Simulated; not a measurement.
# Li3Mg: the cost of one run

Computed with an electronic-structure code (DFT PBE, scalar-relativistic, plane waves, PAW, unless a step's input says otherwise).

10 further runs of the same task are left out: 10 set aside as unsound or not needed.

## (1) The starting structure

It takes space group P-62m (No. 189, hexagonal). The conventional cell has a = 5.299 Å, b = 5.299 Å, c = 4.997 Å, α = 90.00°, β = 90.00°, γ = 120.00°. Around Li (site symmetry m2m) lie 10 Li at 3.05 to 3.09 Å and 2 Mg at 3.07 Å. Li (site symmetry -6) is surrounded by 9 Li at 3.06 Å and 3 Mg at 3.06 Å. Mg (site symmetry -62m) is surrounded by 12 Li at 3.06 to 3.07 Å.

Structure file:

```
CELL_PARAMETERS angstrom
5.29905 0.00000 0.00000
-2.64952 4.58911 0.00000
0.00000 0.00000 4.99664
ATOMIC_POSITIONS crystal
Li 0.33630 0.00000 0.00000
Li 0.66667 0.33333 0.50000
Li 0.66370 0.66370 0.00000
Li 0.33333 0.66667 0.50000
Li 0.00000 0.33630 0.00000
Mg 0.00000 0.00000 0.50000
```

It goes back to an entry of the Materials Project, which need not be the stable form.

It is the result of an earlier relaxation at this level (volume 20.25 Å³/atom; gap on the mesh: none (metal)).

Reference energy of this cell: -2947.3749 eV (6 atoms, 6×6×6 mesh, zero smearing).

## (2) Case: 2 of 5 Li taken out

What is left holds 3 Li, 1 Mg; the cell stays neutral.

The cell holds 3 Li, 1 Mg: a = 5.299 Å, b = 5.299 Å, c = 4.997 Å, α = 90.00°, β = 90.00°, γ = 120.00°.

## (3) A first look at the start

input.yaml reads:

```yaml
crystal:
  lattice:
    - [5.2990472204, 0.0, 0.0]
    - [-2.6495236102, 4.5891095087, 0.0]
    - [0.0, 0.0, 4.9966375793]
  atoms:
    - { symbol: Li, position: [0.3363017654, 0.0, 0.0] }
    - { symbol: Li, position: [0.6636982346, 0.6636982346, 0.0] }
    - { symbol: Li, position: [0.0, 0.3363017654, 0.0] }
    - { symbol: Mg, position: [0.0, 0.0, 0.5] }
basis:
  ecutwfc: 420
kpoints:
  mp_grid: { grid: [6, 6, 4] }
hamiltonian:
  xc: pbe
scf:
  occupations: { method: gaussian, width: 0.1 }
output:
  forces: true
  stress: true
  eigenvalues: true
```

Launch:

```
> dft run input.yaml --threads 2 --pin off --max-ram 5120MiB --backend cpu --events-out ev --progress --plain --runs-dir out
```

What time and memory should one allow on 2 threads of Intel Xeon Platinum 8488C (Sapphire Rapids), shared host?

About 1.1 s, with a peak of 0.39 GiB.
